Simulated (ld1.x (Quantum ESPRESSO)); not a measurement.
# Scandium: generating and testing a PAW potential

Task: generate the file, and judge it by its errors in other configurations, its logarithmic derivatives, its ghosts and its cutoff.

Method: ld1.x (Quantum ESPRESSO) 7.5, PBE, scalar-relativistic.

**1. Settings**

Typed settings, in words:

| Quantity | Value |
| --- | --- |
| element | scandium (Sc, Z = 21) |
| type | PAW |
| frozen core | [Ar] |
| valence charge | 3 |
| reference configuration | 3d1 4s0 4p0 (charge +2) |
| partial waves | 4s (bound, empty): rcut 2.20, rcutus 2.50 bohr; 4s channel at 0.15 Ry: rcut 2.20, rcutus 2.50 bohr; 4p (bound, empty): rcut 2.35, rcutus 2.95 bohr; 4p channel at 0.1 Ry: rcut 2.35, rcutus 2.95 bohr; 3d (bound): rcut 2.35, rcutus 2.85 bohr; 3d channel at 0.1 Ry: rcut 2.35, rcutus 2.85 bohr |
| local potential | all-electron potential smoothed inside 2.10 bohr (lloc = -1) |
| core correction | a·sin(br)/r model core, default radius (core density twice the valence density) |
| augmentation charge | PSQ, inside the norm-conserving radii |

An earlier all-electron run gives the scale for the radii.

All-electron outer shells of the reference configuration (PBE, scalar-relativistic, ld1.x):

```csv
shell,level (eV),outermost node (bohr),outermost maximum (bohr)
3p,-48.95,0.39,0.97
3d,-17.91,–,1.08
4s,-15.89,1.31,2.73
4p,-11.75,1.45,3.22
4f,-3.88,–,6.32
```

**2. Generation**

Sc.in

```
 &input
   title='Sc', zed=21., rel=1, dft='PBE', iswitch=3,
   config='[Ar] 3d1 4s0 4p0',
   nld=3, rlderiv=3.20, eminld=-3.0, emaxld=5.0, deld=0.02
 /
 &inputp
   pseudotype=3, lpaw=.true., tm=.true., lloc=-1, rcloc=2.10,
   nlcc=.true.,
   which_augfun='PSQ', rmatch_augfun_nc=.true.,
   file_pseudopw='Sc.UPF', file_wfcaegen='ae.wfc', file_wfcncgen='nc.wfc', file_beta='beta', file_chi='chi', file_wfcusgen='us.wfc'
 /
6
4S  1  0   0.00   0.00  2.20  2.50  0.0
4S  1  0   0.00   0.15  2.20  2.50  0.0
4P  2  1   0.00   0.00  2.35  2.95  0.0
4P  2  1   0.00   0.10  2.35  2.95  0.0
3D  3  2   1.00   0.00  2.35  2.85  0.0
3D  3  2   0.00   0.10  2.35  2.85  0.0
 &test
   configts(1)='3d1 4s0 4p0'
 /
```

On the command line:

```sh
$ ld1.x < Sc.in > Sc.out
```

Output in Sc.out (without the banner and most projector matrices):

```text
     Program LD1 v.7.5
     --------------------------- All-electron run ----------------------------

     Sc
     scalar relativistic calculation

     atomic number is 21.00
     dft =PBE   lsd =0 sic =0 latt =0  beta=0.20 tr2=1.0E-14
     Exchange-correlation= PBE
                           (   1   4   3   4   0   0   0)
     mesh =1173 r(mesh) = 100.03074 a.u. xmin = -7.00 dx = 0.01250
     1 Ry =  13.60569312 eV, c = 137.03599908

     n l     nl                  e(Ry)          e(Ha)          e(eV)
     1 0     1S 1( 2.00)      -324.3499      -162.1750     -4413.0055
     2 0     2S 1( 2.00)       -35.9993       -17.9996      -489.7949
     2 1     2P 1( 6.00)       -29.6750       -14.8375      -403.7489
     3 0     3S 1( 2.00)        -5.1744        -2.5872       -70.4019
     3 1     3P 1( 6.00)        -3.5979        -1.7989       -48.9515
     3 2     3D 1( 1.00)        -1.3165        -0.6583       -17.9120
     4 0     4S 1( 0.00)        -1.1679        -0.5839       -15.8898
     4 1     4P 1( 0.00)        -0.8636        -0.4318       -11.7501

     final scf error:  7.6E-15 reached in  21 iterations

     Etot =   -1526.669560 Ry,    -763.334780 Ha,  -20771.397535 eV

     Ekin =    1538.318665 Ry,     769.159333 Ha,   20929.891683 eV
     Encl =   -3605.262111 Ry,   -1802.631056 Ha,  -49052.089915 eV
     Eh   =     617.388729 Ry,     308.694364 Ha,    8400.001581 eV
     Exc  =     -77.114843 Ry,     -38.557421 Ha,   -1049.200884 eV

     normalization and overlap integrals

     s(1S/1S) =  1.000000  <r> =   0.0730  <r2> =    0.0072  r(max) =   0.0476
     s(2S/2S) =  1.000000  <r> =   0.3435  <r2> =    0.1396  r(max) =   0.2845
     s(2P/2P) =  1.000000  <r> =   0.3076  <r2> =    0.1169  r(max) =   0.2329
     s(3S/3S) =  1.000000  <r> =   1.0734  <r2> =    1.3282  r(max) =   0.9213
     s(3P/3P) =  1.000000  <r> =   1.1628  <r2> =    1.5897  r(max) =   0.9685
     s(3D/3D) =  1.000000  <r> =   1.5730  <r2> =    3.1451  r(max) =   1.0838
     s(4S/4S) =  1.000000  <r> =   3.0725  <r2> =   10.6484  r(max) =   2.7332
     s(4P/4P) =  1.000000  <r> =   3.6053  <r2> =   14.7114  r(max) =   3.2155

     ------------------------ End of All-electron run ------------------------

     --------------------- Generating PAW atomic setup --------------------

      Generating local potential from pseudized AE potential:
      Matching radius rcloc =   2.1000

      Local pseudo, rcloc= 2.076 Estimated cut-off energy=     5.34 Ry

      Computing core charge for nlcc:

       r > 2.35 : true rho core
       r < 2.35 : rho core = a sin(br)/r    a=   0.50  b=   1.18

      Integrated core pseudo-charge :   1.20
      Wfc-us  4S rcutus= 2.473  Estimated cut-off energy=    19.83 Ry
      Wfc-us  4S rcutus= 2.473  Estimated cut-off energy=     8.83 Ry
      Wfc-us  4P rcutus= 2.946  Estimated cut-off energy=     8.43 Ry
      Wfc-us  4P rcutus= 2.946  Estimated cut-off energy=    10.12 Ry
      Wfc-us  3D rcutus= 2.873  Estimated cut-off energy=    14.42 Ry
      Wfc-us  3D rcutus= 2.873  Estimated cut-off energy=    12.75 Ry

     Required augmentation: PSQ   radius:    2.950000

     Q pseudized with Bessel functions
     Expected ecutrho=      75.7808 due to l1=  2   l2=  2

     Estimated PAW energy =  -77.649407 Ryd

     The PAW screened D coefficients
     2.33882    -0.90228     0.00000     0.00000     0.00000     0.00000
    -0.90228     0.52123     0.00000     0.00000     0.00000     0.00000
     0.00000     0.00000     0.27521     0.33116     0.00000     0.00000
     0.00000     0.00000     0.33116     0.39691     0.00000     0.00000
     0.00000     0.00000     0.00000     0.00000    -1.10497    -0.26808
     0.00000     0.00000     0.00000     0.00000    -0.26808     0.11470

     The PAW descreened D coefficients (US)
    -3.12555     0.39954     0.00000     0.00000     0.00000     0.00000
     0.39954     0.68968     0.00000     0.00000     0.00000     0.00000
     0.00000     0.00000     0.50810     0.49148     0.00000     0.00000
     0.00000     0.00000     0.49148     0.47391     0.00000     0.00000
     0.00000     0.00000     0.00000     0.00000     2.90796     1.84080
     0.00000     0.00000     0.00000     0.00000     1.84080     1.11399

     ------------------- End of pseudopotential generation -------------------

     [... the all-electron block is printed once more ...]


     Computing logarithmic derivative in   3.19551

       Warning: n=1, l=0 expected 0 nodes, found 1
       Setting wfc to zero for this iteration
       (This warning will only be printed once per wavefunction)

       Zero norm: self consistency problem; state:  2 (l=  0, j=0.0)
     Computing logarithmic derivative in   3.19551
     Computing the partial wave expansion
     R is outside the sphere for l=    0 j= 0.00
     R is outside the sphere for l=    0 j= 0.00
     R is outside the sphere for l=    1 j= 0.00
     R is outside the sphere for l=    1 j= 0.00
     R is outside the sphere for l=    2 j= 0.00
     R is outside the sphere for l=    2 j= 0.00

     ---------------------- Testing the pseudopotential ----------------------

     Sc
     scalar relativistic calculation

     atomic number is 21.00   valence charge is  3.00
     dft = SLA  PW   PBX  PBC   lsd =0 sic =0 latt =0  beta=0.20 tr2=1.0E-14
     mesh =1173 r(mesh) = 100.03074 xmin = -7.00 dx = 0.01250

     n l     nl             e AE (Ry)        e PS (Ry)    De AE-PS (Ry)
     3 2     3D   1( 1.00)       -1.31651       -1.31651        0.00000
     1 0     4S   1( 0.00)       -1.16788       -1.16788        0.00000
     2 1     4P   1( 0.00)       -0.86361       -0.86361        0.00000

     eps = 8.7E-18  iter =  3

     Etot =   -1526.669560 Ry,    -763.334780 Ha,  -20771.397535 eV
     Etotps =   -77.649407 Ry,     -38.824703 Ha,   -1056.474000 eV

     Ekin =       6.740966 Ry,       3.370483 Ha,      91.715508 eV
     Encl =      -7.862956 Ry,      -3.931478 Ha,    -106.980964 eV
     Ehrt =       0.587426 Ry,       0.293713 Ha,       7.992334 eV
     Ecxc =     -77.114842 Ry,     -38.557421 Ha,   -1049.200877 eV
     (Ecc =      -0.598050 Ry,      -0.299025 Ha,      -8.136887 eV)

     ---------------------- End of pseudopotential test ----------------------
```

It took 2.5 s on 1 thread of Neoverse-V2, shared host. (Generation and the later configuration tests together.)

All-electron and pseudo partial waves u(r) = r·R(r), from the program's wave files:

| r (bohr) | 4s AE | 4s PS |
| --- | --- | --- |
| 0.148 | -0.1214 | 0.3567 |
| 0.295 | -0.1603 | 0.6690 |
| 0.443 | 0.0476 | 0.9053 |
| 0.590 | 0.2350 | 1.0386 |
| 0.738 | 0.3214 | 1.0617 |
| 0.885 | 0.3098 | 0.9803 |
| 1.033 | 0.2300 | 0.8127 |
| 1.180 | 0.1135 | 0.5895 |
| 1.328 | -0.0180 | 0.3395 |
| 1.475 | -0.1475 | 0.0955 |
| 1.623 | -0.2676 | -0.1225 |
| 1.770 | -0.3716 | -0.2983 |
| 1.918 | -0.4590 | -0.4302 |
| 2.065 | -0.5283 | -0.5208 |
| 2.213 | -0.5812 | -0.5806 |
| 2.360 | -0.6183 | -0.6184 |
| 2.508 | -0.6418 | -0.6418 |
| 2.655 | -0.6529 | -0.6529 |
| 2.802 | -0.6537 | -0.6537 |
| 2.950 | -0.6457 | -0.6457 |
| 3.098 | -0.6306 | -0.6306 |
| 3.245 | -0.6099 | -0.6099 |
| 3.393 | -0.5847 | -0.5847 |
| 3.540 | -0.5566 | -0.5566 |
| 3.688 | -0.5262 | -0.5262 |
| 3.835 | -0.4948 | -0.4948 |

**3. Transferability test**

Sc.test.in

```
 &input
   title='Sc', zed=21., rel=1, dft='PBE', iswitch=2,
   config='[Ar] 3d1 4s0 4p0'
 /
 &test
   file_pseudo='Sc.UPF', nconf=8,
   configts(1)='3d1 4s0 4p0',
   configts(2)='3d1 4s2 4p0',
   configts(3)='3d1 4s1 4p0',
   configts(4)='3d1 4s1.5 4p0',
   configts(5)='3d0 4s2 4p1',
   configts(6)='3d2 4s1 4p0',
   configts(7)='3d0 4s2 4p0',
   configts(8)='3d1 4s0 4p2'
 /
```

On the command line:

```sh
$ ld1.x < Sc.test.in > Sc.test.out
```

Sc.test.out, the pseudopotential blocks, each with the warnings that came before it (excerpt; [...] marks lines left out):

```text
     Warning: n=1, l=0 expected 0 nodes, found 1
     ---------------------- Testing the pseudopotential ----------------------

     Sc
     scalar relativistic calculation

     atomic number is 21.00   valence charge is  3.00
     dft =SLA  PW   PBX  PBC   lsd =0 sic =0 latt =0  beta=0.20 tr2=1.0E-14
     mesh =1173 r(mesh) = 100.03074 xmin = -7.00 dx = 0.01250

     n l     nl             e AE (Ry)        e PS (Ry)    De AE-PS (Ry)
     3 2     3D   1( 1.00)       -1.31651       -1.31651        0.00000
     1 0     4S   1( 0.00)       -1.16788       -1.16788        0.00000
     2 1     4P   1( 0.00)       -0.86361       -0.86361        0.00000

     eps = 8.7E-18  iter =  3

     Etot =   -1526.669560 Ry,    -763.334780 Ha,  -20771.397535 eV
     Etotps =   -77.649407 Ry,     -38.824703 Ha,   -1056.474000 eV

     Ekin =       6.740966 Ry,       3.370483 Ha,      91.715508 eV
     Encl =      -7.862956 Ry,      -3.931478 Ha,    -106.980964 eV
     Ehrt =       0.587426 Ry,       0.293713 Ha,       7.992334 eV
     Ecxc =     -77.114842 Ry,     -38.557421 Ha,   -1049.200877 eV
     (Ecc =      -0.598050 Ry,      -0.299025 Ha,      -8.136887 eV)

     ---------------------- End of pseudopotential test ----------------------

     BEWARE! Errors in PS-KS equations
     Warning: n=2, l=1 expected 0 nodes, found 1
     Warning: n=3, l=2 expected 0 nodes, found 1
     ---------------------- Testing the pseudopotential ----------------------

     Sc
     [...]
     n l     nl             e AE (Ry)        e PS (Ry)    De AE-PS (Ry)
     3 2     3D   1( 1.00)       -0.23765       -0.16535       -0.07229  !
     1 0     4S   1( 2.00)       -0.30744       -0.30744        0.00000
     2 1     4P   1( 0.00)       -0.10784       -0.10784        0.00000

     eps = 6.7E-15  iter =176

     Etot =   -1528.114898 Ry,    -764.057449 Ha,  -20791.062354 eV
     Etotps =   -76.566223 Ry,     -38.283111 Ha,   -1041.736527 eV
     dEtot_ae =      -1.445338 Ry
     dEtot_ps =       1.083184 Ry,   Delta E=      -2.528522 Ry

     [...]
     ---------------------- End of pseudopotential test ----------------------
```

7 tests gave no usable energy difference (3d1 4s2 4p0; 3d1 4s1 4p0; 3d1 4s1.5 4p0; 3d0 4s2 4p1; others); the test run stopped with "negative rho".

**4. Logarithmic derivatives**

Taken from the files of the generation run. The phase is arctan(r·u′/u) with u = r·R, unwrapped, with energies in Ry. A pole is an energy at which the radial function vanishes at the test radius. The pseudo phase is shifted by a multiple of π to meet the all-electron one at the reference energy. Levels narrower than the energy grid can be missing from the poles. Left out: s, where the overlap operator is not positive , so their phases aren't trusted. The last column is the largest difference on the grid between −1 and +1 Ry.

| channel | radius (bohr) | reference (Ry) | poles AE | poles PS | window around the reference with phases within 0.05 rad (Ry) | largest difference near zero (rad) |
| --- | --- | --- | --- | --- | --- | --- |
| p | 3.20 | -0.86 | 0.75 | 0.73, 1.59 | below 1.2 | 0.006 |
| d | 3.20 | -1.32 | -1.19, 1.93 | -1.19, 1.71 | below 2.0 | 0.013 |

Phases (rad) along the scan:

| E (Ry) | d AE | d PS | p AE | p PS |
| --- | --- | --- | --- | --- |
| -3.00 | 1.351 | 1.350 | 1.344 | 1.334 |
| -2.52 | 1.316 | 1.315 | 1.300 | 1.294 |
| -2.04 | 1.251 | 1.250 | 1.230 | 1.227 |
| -1.56 | 0.959 | 0.956 | 1.087 | 1.085 |
| -1.08 | -1.695 | -1.696 | 0.626 | 0.625 |
| -0.60 | -1.940 | -1.942 | -0.785 | -0.785 |
| -0.12 | -2.357 | -2.359 | -1.333 | -1.333 |
| 0.36 | -3.775 | -3.779 | -1.498 | -1.499 |
| 0.84 | -4.423 | -4.436 | -1.585 | -1.591 |
| 1.32 | -4.604 | -4.625 | -1.651 | -1.793 |
| 1.80 | -4.694 | -4.731 | -1.720 | -4.773 |
| 2.28 | -4.759 | -4.836 | -1.821 | -4.844 |
| 2.76 | -4.822 | -5.043 | -2.048 | -4.920 |
| 3.24 | -4.910 | -6.319 | -3.020 | -5.047 |
| 3.72 | -5.093 | -7.504 | -4.206 | -5.376 |
| 4.20 | -5.917 | -7.686 | -4.474 | -6.575 |
| 4.68 | -7.343 | -7.758 | -4.576 | -7.397 |

**5. Cutoff and ghost test in a Bessel basis**

A separate test, outside the generator: the pseudo-atom's Hamiltonian at the reference potential is diagonalised in spherical Bessel functions j_l(qr) that vanish at 20 bohr, with q² up to the cutoff.

No cutoffs are read. The overlap operator is not positive in s (lowest eigenvalue -2.295), so the test is not defined there. The ghost test is not conclusive.

**6. What came out**

```
                                                quantity                        value
                                                 cutoffs               not determined
                                            bound ghosts               not determined
                                     configuration tests  no usable energy difference
largest phase difference near zero energy, channels read                    0.013 rad
         lowest eigenvalue of the overlap (Bessel basis)                   -2.295 (s)
               density cutoff estimated by the generator                        76 Ry
```

The overlap operator is not positive definite in s, so a plane-wave run would break down once the basis is large enough. No cutoffs are read. Ghosts could not be judged. Near zero energy the phases of the channels with partial waves that could be evaluated agree within 0.013 rad. The pseudo curves have a pole with no partner nearby in the atom's: p at 1.59 Ry. At positive energy that is a spurious or a displaced resonance. All of this concerns the isolated atom, not yet a solid.
